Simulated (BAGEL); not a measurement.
**PBE0/def2-SVP (density fitting with qzvpp-jkfit) run of CH4N2OSi (SMILES N#C[SiH](N)O)**

What is the energy change on altering one bond length of CH4N2OSi at PBE0/def2-SVP (density fitting with qzvpp-jkfit)? 

Program for the calculation: BAGEL 1.2.2.

1 further run of the same task is left out (set aside as unsound or not needed).

## Step 1: The structure to begin with

CH4N2OSi has 9 atoms, charge 0, and is taken as a singlet. As SMILES, `N#C[SiH](N)O`. Geometry: relaxed at GFN2-xTB. This is one conformer, not always the lowest.

Bond lengths: N1–C2 1.145 Å, C2–Si3 1.874 Å, Si3–N4 1.722 Å, Si3–O5 1.618 Å, Si3–H6 1.457 Å, N4–H7 1.008 Å, N4–H8 1.007 Å, O5–H9 0.953 Å. Some angles: N1–C2–Si3 178.4°, C2–Si3–N4 102.0°, C2–Si3–O5 112.7°, N4–Si3–O5 110.0°, C2–Si3–H6 109.4°, N4–Si3–H6 121.1°, O5–Si3–H6 101.9°, Si3–N4–H7 118.9°, Si3–N4–H8 119.6°, Si3–O5–H9 122.1°.

## Step 2: A single-point energy at PBE0/def2-SVP (density fitting with qzvpp-jkfit)

Input file job.json:

```json
{ "bagel": [

{
  "title": "molecule",
  "basis": "svp",
  "df_basis": "qzvpp-jkfit",
  "angstrom": "true",
  "geometry": [
    { "atom": "N", "xyz": [    2.191590,   -0.756900,    1.703920 ] },
    { "atom": "C", "xyz": [    1.414690,   -0.293930,    1.001880 ] },
    { "atom": "Si", "xyz": [    0.178550,    0.466290,   -0.184220 ] },
    { "atom": "N", "xyz": [   -0.674080,   -0.919520,   -0.747790 ] },
    { "atom": "O", "xyz": [   -0.843070,    1.486960,    0.546370 ] },
    { "atom": "H", "xyz": [    0.874860,    1.350260,   -1.109270 ] },
    { "atom": "H", "xyz": [   -1.483110,   -0.788360,   -1.333970 ] },
    { "atom": "H", "xyz": [   -0.160330,   -1.732160,   -1.046420 ] },
    { "atom": "H", "xyz": [   -1.499100,    1.187360,    1.169510 ] }
  ]
},
{ "title": "ks", "xc_func": "pbe0" },
{ "title": "print", "file": "orbitals.molden", "orbitals": "true" }

]}
```

Command:

```
$ BAGEL_NUM_THREADS=1 BAGEL job.json > job.out
```

The program printed:

```text
* using 1 threads per process

  ===============================================================
  ===============================================================

  *** Geometry ***

  { "atom" : "N", "xyz" : [      4.141505,     -1.430334,      3.219942 ] },
  { "atom" : "C", "xyz" : [      2.673377,     -0.555447,      1.893279 ] },
  { "atom" : "Si", "xyz" : [      0.337411,      0.881160,     -0.348125 ] },
  { "atom" : "N", "xyz" : [     -1.273827,     -1.737641,     -1.413118 ] },
  { "atom" : "O", "xyz" : [     -1.593171,      2.809947,      1.032490 ] },
  { "atom" : "H", "xyz" : [      1.653246,      2.551622,     -2.096216 ] },
  { "atom" : "H", "xyz" : [     -2.802672,     -1.489784,     -2.520838 ] },
  { "atom" : "H", "xyz" : [     -0.302980,     -3.273308,     -1.977447 ] },
  { "atom" : "H", "xyz" : [     -2.832888,      2.243785,      2.210054 ] },

  Number of auxiliary basis functions:      506

  Since a DF basis is specified, we compute 2- and 3-index integrals:
    o Being stored without compression. Storage requirement is 0.036 GB

  Number of basis functions:       94
  Number of electrons      :       46

    * METHOD: MOLECULE                             0.23

  *** Kohn-Sham DFT ***

    * Removing 16435 points whose weight is below 1.00e-10
    * Grid points: 117719

  === Nuclear Repulsion ===
   210.9964991166

       - DIIS with orbital gradients will be used.

  === KS iteration (pbe0 / svp) ===
      0       -479.87393359          0.12821755           0.40
      1       -435.75999732          0.18695712           0.40
      2       -457.44014388          0.17943250           0.39
      3       -499.57609339          0.13201999           0.38
      4       -509.20952423          0.06809346           0.44
      5       -513.66265748          0.03000023           0.38
      6       -514.07322933          0.01168440           0.38
      7       -514.11210102          0.00841950           0.43
      8       -514.15042793          0.00270589           0.38
      9       -514.15402830          0.00054240           0.38
     10       -514.15415596          0.00026112           0.38
     11       -514.15418750          0.00009073           0.39
     12       -514.15419179          0.00000975           0.38
     13       -514.15419182          0.00000460           0.38
     14       -514.15419183          0.00000048           0.38
     15       -514.15419183          0.00000023           0.38
     16       -514.15419183          0.00000008           0.39
     17       -514.15419183          0.00000003           0.38
     18       -514.15419183          0.00000001           0.38
    * SCF iteration converged.

    * Permanent dipole moment:
           (    1.300974,     0.128446,     0.990684) a.u.

    * METHOD: KS                                   8.02

    * METHOD: PRINT                                0.02

  ===============================================================
```

Run time: 8.7 s. Hardware: 1 thread of Arm Neoverse V2, shared host; peak memory 0.51 GiB.

## Step 3: The distorted shape, same level

Input file job.json:

```json
{ "bagel": [

{
  "title": "molecule",
  "basis": "svp",
  "df_basis": "qzvpp-jkfit",
  "angstrom": true,
  "geometry": [
    { "atom": "N", "xyz": [       3.180470,      -1.365056,       2.652769 ] },
    { "atom": "C", "xyz": [       2.403570,      -0.902086,       1.950729 ] },
    { "atom": "Si", "xyz": [       0.178550,       0.466290,      -0.184220 ] },
    { "atom": "N", "xyz": [      -0.674080,      -0.919520,      -0.747790 ] },
    { "atom": "O", "xyz": [      -0.843070,       1.486960,       0.546370 ] },
    { "atom": "H", "xyz": [       0.874860,       1.350260,      -1.109270 ] },
    { "atom": "H", "xyz": [      -1.483110,      -0.788360,      -1.333970 ] },
    { "atom": "H", "xyz": [      -0.160330,      -1.732160,      -1.046420 ] },
    { "atom": "H", "xyz": [      -1.499100,       1.187360,       1.169510 ] }
  ]
},

{
  "title": "ks",
  "xc_func": "pbe0"
},

{
  "title": "print",
  "file": "orbitals.molden",
  "orbitals": true
}

]}
```

Command:

```
$ BAGEL_NUM_THREADS=1 BAGEL job.json > job.out
```

The program printed:

```text
* using 1 threads per process

  ===============================================================
  ===============================================================

  *** Geometry ***

  { "atom" : "N", "xyz" : [      6.010217,     -2.579582,      5.013007 ] },
  { "atom" : "C", "xyz" : [      4.542089,     -1.704695,      3.686344 ] },
  { "atom" : "Si", "xyz" : [      0.337411,      0.881160,     -0.348125 ] },
  { "atom" : "N", "xyz" : [     -1.273827,     -1.737641,     -1.413118 ] },
  { "atom" : "O", "xyz" : [     -1.593171,      2.809947,      1.032490 ] },
  { "atom" : "H", "xyz" : [      1.653246,      2.551622,     -2.096216 ] },
  { "atom" : "H", "xyz" : [     -2.802672,     -1.489784,     -2.520838 ] },
  { "atom" : "H", "xyz" : [     -0.302980,     -3.273308,     -1.977447 ] },
  { "atom" : "H", "xyz" : [     -2.832888,      2.243785,      2.210054 ] },

  Number of auxiliary basis functions:      506

  Since a DF basis is specified, we compute 2- and 3-index integrals:
    o Being stored without compression. Storage requirement is 0.036 GB

  Number of basis functions:       94
  Number of electrons      :       46

    * METHOD: MOLECULE                             0.22

  *** Kohn-Sham DFT ***

    * Removing 14803 points whose weight is below 1.00e-10
    * Grid points: 119351

  === Nuclear Repulsion ===
   183.5717133858

       - DIIS with orbital gradients will be used.

  === KS iteration (pbe0 / svp) ===
      0       -470.14836036          0.10835368           0.40
      1       -256.75512751          0.13592096           0.38
      2       -359.87266382          0.13523893           0.37
      3       -482.55686161          0.06235181           0.36
      4       -438.90056833          0.13142481           0.42
      5       -503.05965549          0.07341442           0.36
      6       -501.42791529          0.07974059           0.36
      7       -469.13356189          0.16155769           0.37
      8       -492.96077799          0.12579672           0.38
      9       -476.76264800          0.10025501           0.36
[... 17 lines of this table left out ...]
     27       -514.00589950          0.00000006           0.37
     28       -514.00589950          0.00000004           0.37
     29       -514.00589950          0.00000004           0.36
     30       -514.00589950          0.00000001           0.36
    * SCF iteration converged.

    * Permanent dipole moment:
           (    3.038147,    -0.868974,     2.622770) a.u.

    * METHOD: KS                                  12.05

    * METHOD: PRINT                                0.02

  ===============================================================
```

It took 13 s on 1 thread of Arm Neoverse V2, shared host; peak memory 0.52 GiB.

## Step 4: Outcome

Level: PBE0/def2-SVP (density fitting with qzvpp-jkfit).

| quantity | value |
| --- | --- |
| first shape: total energy | -514.15419 Eh |
| first shape: dipole moment | 4.17 D |
| first shape: HOMO energy | -8.08 eV |
| first shape: LUMO energy | -0.26 eV |
| first shape: HOMO–LUMO gap | 7.81 eV |
| distorted shape: total energy | -514.00590 Eh |
| distorted shape: dipole moment | 10.44 D |
| distorted shape: HOMO energy | -7.24 eV |
| distorted shape: LUMO energy | -3.74 eV |
| distorted shape: HOMO–LUMO gap | 3.50 eV |
| energy change with the C2–Si3 bond stretched from 1.874 to 3.374 Å | 4.035 eV |

In words: One bond (distorted shape) is far stretched, which a spin-restricted single reference describes badly; a broken-symmetry solution may lie lower. With the C2–Si3 bond stretched from 1.874 to 3.374 Å the energy rises by 4.04 eV (389 kJ/mol). The first shape isn't relaxed at this level, so the change isn't measured from a minimum. A restricted reference can't describe the breaking bond well at this length.
